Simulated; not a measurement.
InSi, a search for lower mean-field states

Program: an electronic-structure code through its Python package.

Contents of `insi.xyz`:
```text
2

In    0.00000    0.00000    0.00000
Si    0.00000    0.00000    2.50500
```

Typed at the interpreter:
```pycon
>>> import dft as az
>>> import numpy as np
>>> molecule = az.Crystal.molecule_from_extxyz("insi.xyz")
>>> symbols = [site.symbol for site in molecule.cartesian_sites]
>>> start = np.array([site.position_ang for site in molecule.cartesian_sites])
>>> for factor in [1.0, 1.5]:
...     xyz = (start - start.mean(axis=0)) * factor
...     scaled = az.Crystal.molecule()
...     for symbol, place in zip(symbols, xyz):
...         scaled = scaled.atom(symbol, place.tolist())
...     setup = scaled.calculation()
...     setup = setup.basis(gaussian="def2-TZVP")
...     setup = setup.functional("pbe0").spin("collinear", total=3)
...     for search in ("off", "standard"):
...         try:
...             rep = setup.scf(lower_state_search=search).run(threads=1).report
...         except az.DftError as error:
...             print(f"x{factor} search {search}: {type(error).__name__}")
...             continue
...         state = rep["mean_field"]["state"]
...         print(f"all distances x{factor}, search {search:8s} E = {rep['free_energy_ev']:.5f} eV  <S^2> = {abs(state['spin_squared']):.3f}  other states met: {len(rep['mean_field']['others'])}")
...
all distances x1.0, search off      E = -13046.46411 eV  <S^2> = 3.754  other states met: 0
all distances x1.0, search standard E = -13046.46411 eV  <S^2> = 3.754  other states met: 0
all distances x1.5, search off      E = -13045.29849 eV  <S^2> = 3.752  other states met: 0
all distances x1.5, search standard E = -13045.29849 eV  <S^2> = 3.752  other states met: 7
```

Caveats:
- Total energies depend on the basis set; only differences at equal settings carry meaning.
- The count of other states can hold repeated and symmetry-equivalent ends of the search; scaling all distances is a test, and for more than two atoms no physical path.
- def2 sets replace the cores of elements past krypton by effective core potentials.
- The run takes the species as open-shell (spin multiplicity 4), which needn't be its ground state.
- The spin state was assumed, and another may lie lower.
- Wall time of the script: 15 s on 1 thread of Arm Neoverse V1, on a shared host, peak memory 0.29 GiB.
